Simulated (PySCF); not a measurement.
# One shape, several levels: CH4ClInS (SMILES [CH3][In]([SH])[Cl])

Aim: a comparison of 6 runs (HF/3-21G, HF/def2-TZVP, SVWN5/STO-3G, PBE0/def2-SVP, TPSS/def2-SVP, TPSSh/def2-SVP) of CH4ClInS. Input form: a Python script.

Program for the calculation: PySCF 2.14.0.

## Step 1: Starting point

The species is CH4ClInS (8 atoms), meant as a singlet with charge 0. SMILES: `[CH3][In]([SH])[Cl]`. The coordinates come from a PBE0-D4/def2-TZVP relaxation. This is one conformer, not always the lowest.

Bond lengths: C1–In2 2.129 Å, In2–S3 2.374 Å, In2–Cl4 2.345 Å, C1–H5 1.089 Å, C1–H6 1.090 Å, C1–H7 1.090 Å, S3–H8 1.344 Å. Angles: C1–In2–S3 130.2°, C1–In2–Cl4 119.2°, S3–In2–Cl4 110.6°, In2–C1–H5 109.0°, In2–C1–H6 109.4°, In2–C1–H7 109.6°, In2–S3–H8 92.2°, H5–C1–H6 109.9°, H5–C1–H7 110.0°, H6–C1–H7 109.0°.

## Step 2: Energy and gradient at HF/3-21G (run 1)

calc.py reads:

```python
import pyscf.grad
from pyscf import gto

system = gto.M(
    atom='''
C     -0.140100     1.518800    -0.451300
In    -0.068500    -0.535000     0.106500
S      1.651500    -1.774400     1.173800
Cl    -1.915300    -1.907200    -0.344500
H     -1.078500     1.713900    -0.967500
H     -0.073000     2.139500     0.442200
H      0.700000     1.748500    -1.106500
H      0.923900    -2.904000     1.147500
''',
    basis='3-21g',
    max_memory=1860,
    verbose=4,
)

mf = system.RHF()
mf.conv_tol = 1e-10
mf.kernel()
if not mf.converged:
    mf = mf.newton().run(mf.mo_coeff, mf.mo_occ)

energy = mf.e_tot
print('E = %.10f Eh' % energy)
grad = mf.Gradients().kernel()
mf.analyze()
```

Launch:

```sh
$ OMP_NUM_THREADS=1 python calc.py
```

Standard output:

```text
PySCF version 2.14.0

[... 76 lines left out ...]
One-electron Energy =               -10261.602822355209355
[... 8 lines left out ...]
MO #4   energy= -138.159449342652  occ= 2
[... 6 lines left out ...]
MO #11  energy= -25.1479834940928  occ= 2
[... 6 lines left out ...]
MO #18  energy= -10.4693736324155  occ= 2
[... 6 lines left out ...]
MO #25  energy= -6.58204750640209  occ= 2
[... 6 lines left out ...]
MO #32  energy= -1.15774164443685  occ= 2
[... 6 lines left out ...]
MO #39  energy= -0.578825134674934 occ= 2
[... 6 lines left out ...]
MO #46  energy= -0.391903029596711 occ= 2
[... 6 lines left out ...]
MO #53  energy= 0.27765090785926   occ= 0
[... 6 lines left out ...]
MO #60  energy= 0.733708869557279  occ= 0
[... 6 lines left out ...]
MO #67  energy= 0.97040739575032   occ= 0
[... 6 lines left out ...]
MO #74  energy= 1.93733447151083   occ= 0
[... 46 lines left out ...]
pop of  2 S 2px           1.99988
pop of  2 S 2py           1.99982
pop of  2 S 2pz           1.99994
pop of  2 S 3px           1.59556
pop of  2 S 3py           1.22374
pop of  2 S 3pz           1.81787
pop of  2 S 4px           0.00202
pop of  2 S 4py           0.00615
pop of  2 S 4pz           0.00251
pop of  3 Cl 1s           1.99999
pop of  3 Cl 2s           1.99971
pop of  3 Cl 3s           1.86511
pop of  3 Cl 4s           0.00223
pop of  3 Cl 2px          1.99992
pop of  3 Cl 2py          1.99992
pop of  3 Cl 2pz          1.99994
pop of  3 Cl 3px          1.78224
pop of  3 Cl 3py          1.86272
pop of  3 Cl 3pz          1.92080
pop of  3 Cl 4px          0.00134
pop of  3 Cl 4py          0.00160
pop of  3 Cl 4pz          0.00163
pop of  4 H 1s            0.87353
pop of  4 H 2s            0.00859
pop of  5 H 1s            0.87714
pop of  5 H 2s            0.00821
pop of  6 H 1s            0.87718
pop of  6 H 2s            0.00822
pop of  7 H 1s            0.90407
pop of  7 H 2s            0.00579
 ** Mulliken atomic charges  **
charge of    0C =     -0.54376
charge of    1In =      0.90933
charge of    2S =     -0.36569
charge of    3Cl =     -0.43716
charge of    4H =      0.11789
charge of    5H =      0.11465
charge of    6H =      0.11460
charge of    7H =      0.09014
Dipole moment(X, Y, Z, Debye):  0.68743,  3.13533, -0.50490
```

Wall time 10 s (1 thread of Intel Xeon at 2.70GHz, shared host); peak memory 0.15 GiB.

## Step 3: Energy and gradient at HF/def2-TZVP (core potential) (run 2)

input.py reads:

```python
import pyscf.grad
from pyscf import gto, scf

mol = gto.M(
    atom='''
C       -0.140100       1.518800      -0.451300
In      -0.068500      -0.535000       0.106500
S        1.651500      -1.774400       1.173800
Cl      -1.915300      -1.907200      -0.344500
H       -1.078500       1.713900      -0.967500
H       -0.073000       2.139500       0.442200
H        0.700000       1.748500      -1.106500
H        0.923900      -2.904000       1.147500
''',
    basis='def2-tzvp',
    max_memory=1860,
    ecp={'In': 'def2-svp'},
    verbose=4,
)

mf = scf.RHF(mol)
mf.conv_tol = 1e-10
mf.kernel()
if not mf.converged:
    mf = mf.newton().run(mf.mo_coeff, mf.mo_occ)

e_final = mf.e_tot
print(f'total energy: {e_final:.8f} hartree')
grad = mf.Gradients().kernel()
dip = mf.dip_moment()
pop, q = mf.mulliken_pop()
```

Launch:

```sh
$ OMP_NUM_THREADS=1 python input.py
```

Standard output:

```text
PySCF version 2.14.0

[... 66 lines left out ...]
converged SCF energy = -1086.57497882421
total energy: -1086.57497882 hartree
[... 11 lines left out ...]
Dipole moment(X, Y, Z, Debye):  0.87034,  2.58768, -0.28559
[... 149 lines left out ...]
pop of  3 Cl 4f-3         0.00035
pop of  3 Cl 4f-2         0.00019
pop of  3 Cl 4f-1         0.00008
pop of  3 Cl 4f+0         0.00010
pop of  3 Cl 4f+1         0.00014
pop of  3 Cl 4f+2         0.00004
pop of  3 Cl 4f+3         0.00025
pop of  4 H 1s            0.26161
pop of  4 H 2s            0.47673
pop of  4 H 3s            0.08620
pop of  4 H 2px           0.01159
pop of  4 H 2py           0.00583
pop of  4 H 2pz           0.00627
pop of  5 H 1s            0.26110
pop of  5 H 2s            0.48114
pop of  5 H 3s            0.09465
pop of  5 H 2px           0.00386
pop of  5 H 2py           0.00895
pop of  5 H 2pz           0.01082
pop of  6 H 1s            0.26122
pop of  6 H 2s            0.48091
pop of  6 H 3s            0.09450
pop of  6 H 2px           0.00987
pop of  6 H 2py           0.00606
pop of  6 H 2pz           0.00769
pop of  7 H 1s            0.22832
pop of  7 H 2s            0.47996
pop of  7 H 3s            0.08979
pop of  7 H 2px           0.00792
pop of  7 H 2py           0.01219
pop of  7 H 2pz           0.00574
 ** Mulliken atomic charges  **
charge of    0C =     -0.61339
charge of    1In =      1.00612
charge of    2S =     -0.49946
charge of    3Cl =     -0.50035
charge of    4H =      0.15177
charge of    5H =      0.13947
charge of    6H =      0.13976
charge of    7H =      0.17609
```

Wall time 1.7 min (1 thread of Intel Xeon at 2.70GHz, shared host); peak memory 1.1 GiB.

Run 3 isn't shown in full; the table further down has it.

## Step 4: Energy and gradient at PBE0/def2-SVP (core potential) (run 4)

job.py reads:

```python
import pyscf.grad
from pyscf import gto, dft

mol = gto.M(
    atom='''
C     -0.264751     2.870116    -0.852833
In    -0.129446    -1.011003     0.201256
S      3.120883    -3.353130     2.218161
Cl    -3.619392    -3.604086    -0.651011
H     -2.038070     3.238802    -1.828310
H     -0.137950     4.043069     0.835637
H      1.322808     3.304186    -2.090982
H      1.745918    -5.487765     2.168461
''',
    unit='bohr',
    max_memory=1860,
    basis='def2-svp',
    verbose=4,
    ecp={'In': 'def2-svp'},
)

ks = dft.RKS(mol, xc='pbe0')
ks.conv_tol = 1e-10
ks.grids.level = 5
ks.kernel()
if not ks.converged:
    ks = ks.newton().run(ks.mo_coeff, ks.mo_occ)

energy = ks.e_tot
print('Final energy', energy)
grad = ks.Gradients().kernel()
dip = ks.dip_moment()
pop, q = ks.mulliken_pop()
```

Launch:

```sh
$ OMP_NUM_THREADS=1 python job.py
```

Standard output:

```text
PySCF version 2.14.0

[... 79 lines left out ...]
converged SCF energy = -1088.48319561763
Final energy -1088.483195617628
[... 12 lines left out ...]
Dipole moment(X, Y, Z, Debye):  0.75420,  2.23662, -0.24312
[... 66 lines left out ...]
pop of  3 Cl 3px          0.67609
pop of  3 Cl 3py          0.71025
pop of  3 Cl 3pz          0.73082
pop of  3 Cl 4px          1.03731
pop of  3 Cl 4py          1.10224
pop of  3 Cl 4pz          1.16682
pop of  3 Cl 3dxy         0.00437
pop of  3 Cl 3dyz         0.00087
pop of  3 Cl 3dz^2        0.00147
pop of  3 Cl 3dxz         0.00155
pop of  3 Cl 3dx2-y2      0.00215
pop of  4 H 1s            0.72431
pop of  4 H 2s            0.15639
pop of  4 H 2px           0.01242
pop of  4 H 2py           0.00656
pop of  4 H 2pz           0.00716
pop of  5 H 1s            0.72420
pop of  5 H 2s            0.16258
pop of  5 H 2px           0.00517
pop of  5 H 2py           0.00940
pop of  5 H 2pz           0.01192
pop of  6 H 1s            0.72439
pop of  6 H 2s            0.16265
pop of  6 H 2px           0.01086
pop of  6 H 2py           0.00699
pop of  6 H 2pz           0.00861
pop of  7 H 1s            0.69918
pop of  7 H 2s            0.15362
pop of  7 H 2px           0.01046
pop of  7 H 2py           0.01500
pop of  7 H 2pz           0.00795
 ** Mulliken atomic charges  **
charge of    0C =     -0.33562
charge of    1In =      0.53237
charge of    2S =     -0.26163
charge of    3Cl =     -0.31530
charge of    4H =      0.09315
charge of    5H =      0.08673
charge of    6H =      0.08650
charge of    7H =      0.11379
```

Wall time 41 s (1 thread of Intel Xeon at 2.70GHz, shared host); peak memory 0.95 GiB.

Run 5 isn't shown in full; the table further down has it.

## Step 5: Energy and forces at TPSSh/def2-SVP (core potential) (run 6)

run.py reads:

```python
# [CH3][In]([SH])[Cl]
import pyscf.grad
from pyscf import gto, dft

system = gto.M(
    atom='''
C     -0.140100     1.518800    -0.451300
In    -0.068500    -0.535000     0.106500
S      1.651500    -1.774400     1.173800
Cl    -1.915300    -1.907200    -0.344500
H     -1.078500     1.713900    -0.967500
H     -0.073000     2.139500     0.442200
H      0.700000     1.748500    -1.106500
H      0.923900    -2.904000     1.147500
''',
    ecp={'In': 'def2-svp'},
    max_memory=1860,
    spin=0,
    basis='def2-svp',
    verbose=4,
)

calc0 = dft.RKS(system, xc='tpssh')
calc0.grids.level = 5
calc0.conv_tol = 1e-10
calc0.kernel()
if not calc0.converged:
    calc0 = calc0.newton().run(calc0.mo_coeff, calc0.mo_occ)

e_final = calc0.e_tot
print('E = %.10f Eh' % e_final)
grad = calc0.Gradients().kernel()
calc0.analyze()
```

Launch:

```sh
$ OMP_NUM_THREADS=1 python run.py
```

Standard output:

```text
PySCF version 2.14.0

[... 98 lines left out ...]
One-electron Energy =                -2168.781395751140735
[... 10 lines left out ...]
MO #6   energy= -7.09868582263087  occ= 2
[... 8 lines left out ...]
MO #15  energy= -3.0396805446118   occ= 2
[... 8 lines left out ...]
MO #24  energy= -0.41340094692149  occ= 2
[... 8 lines left out ...]
MO #33  energy= -0.052876438973466 occ= 0
[... 8 lines left out ...]
MO #42  energy= 0.174555766062204  occ= 0
[... 8 lines left out ...]
MO #51  energy= 0.507412591276081  occ= 0
[... 8 lines left out ...]
MO #60  energy= 0.699365423279476  occ= 0
[... 8 lines left out ...]
MO #69  energy= 0.870990601408072  occ= 0
[... 8 lines left out ...]
MO #78  energy= 1.52447837392322   occ= 0
[... 8 lines left out ...]
MO #87  energy= 2.21434830356353   occ= 0
[... 8 lines left out ...]
MO #96  energy= 61.1072762836338   occ= 0
[... 68 lines left out ...]
pop of  3 Cl 3py          1.89845
pop of  3 Cl 3pz          1.94555
pop of  3 Cl 4px          0.00623
pop of  3 Cl 4py          0.00728
pop of  3 Cl 4pz          0.00696
pop of  3 Cl 3dxy         0.00631
pop of  3 Cl 3dyz         0.00246
pop of  3 Cl 3dz^2        0.00285
pop of  3 Cl 3dxz         0.00386
pop of  3 Cl 3dx2-y2      0.00566
pop of  4 H 1s            0.87397
pop of  4 H 2s            0.01162
pop of  4 H 2px           0.00122
pop of  4 H 2py           0.00044
pop of  4 H 2pz           0.00066
pop of  5 H 1s            0.87676
pop of  5 H 2s            0.01008
pop of  5 H 2px           0.00016
pop of  5 H 2py           0.00079
pop of  5 H 2pz           0.00123
pop of  6 H 1s            0.87826
pop of  6 H 2s            0.00981
pop of  6 H 2px           0.00116
pop of  6 H 2py           0.00059
pop of  6 H 2pz           0.00069
pop of  7 H 1s            0.88052
pop of  7 H 2s            0.01679
pop of  7 H 2px           0.00275
pop of  7 H 2py           0.00369
pop of  7 H 2pz           0.00108
 ** Mulliken atomic charges  **
charge of    0C =     -0.84419
charge of    1In =      1.82142
charge of    2S =     -0.70056
charge of    3Cl =     -0.70439
charge of    4H =      0.11208
charge of    5H =      0.11097
charge of    6H =      0.10948
charge of    7H =      0.09518
Dipole moment(X, Y, Z, Debye):  0.75016,  2.26020, -0.25106
```

Wall time 55 s (1 thread of Intel Xeon at 2.70GHz, shared host); peak memory 0.95 GiB.

## Step 6: All runs side by side

| run | level | core potential | integration grid | energy (Eh) | dipole moment (D) | HOMO energy (eV) | LUMO energy (eV) | wall time |
| --- | --- | --- | --- | --- | --- | --- | --- | --- |
| 1 | HF/3-21G | – | – | -6607.685734 | 3.25 | -10.66 | 1.11 | 10 s |
| 2 | HF/def2-TZVP (core potential) | def2-svp | – | -1086.574979 | 2.75 | -10.40 | 1.22 | 1.7 min |
| 3 | SVWN5/STO-3G | – | 5 | -6565.062679 | 2.38 | -3.13 | 0.96 | 13 s |
| 4 | PBE0/def2-SVP (core potential) | def2-svp | 5 | -1088.483196 | 2.37 | -7.51 | -1.12 | 41 s |
| 5 | TPSS/def2-SVP (core potential) | def2-svp | 5 | -1088.800839 | 2.36 | -6.40 | -1.77 | 55 s |
| 6 | TPSSh/def2-SVP (core potential) | def2-svp | 5 | -1088.795082 | 2.39 | -6.89 | -1.44 | 55 s |

## Step 7: What came out

| quantity | value |
| --- | --- |
| run 6: total energy | -1088.79508 Eh |
| run 6: dipole moment | 2.39 D |
| run 6: HOMO energy | -6.89 eV |
| run 6: LUMO energy | -1.44 eV |
| run 6: HOMO–LUMO gap | 5.45 eV |
| run 6: largest force on an atom | 0.498 eV/Å |

What this shows: The dipole moment (its size) runs from 2.36 D (TPSS/def2-SVP) to 3.25 D (HF/3-21G). The two ends differ in method and basis and core potential. The HOMO–LUMO gap runs from 4.08 eV (SVWN5/STO-3G) to 11.78 eV (HF/3-21G). The two ends differ in method and basis. Totals of different functionals can't be ranked against each other. Some runs of one species differ in core potentials or relativity; totals across that change don't compare. In run 3 the basis is minimal, so the values are rough. In runs 1, 3 relativity is left out where basis or elements ask for it. All runs together took 4.6 min, the longest 1.7 min.
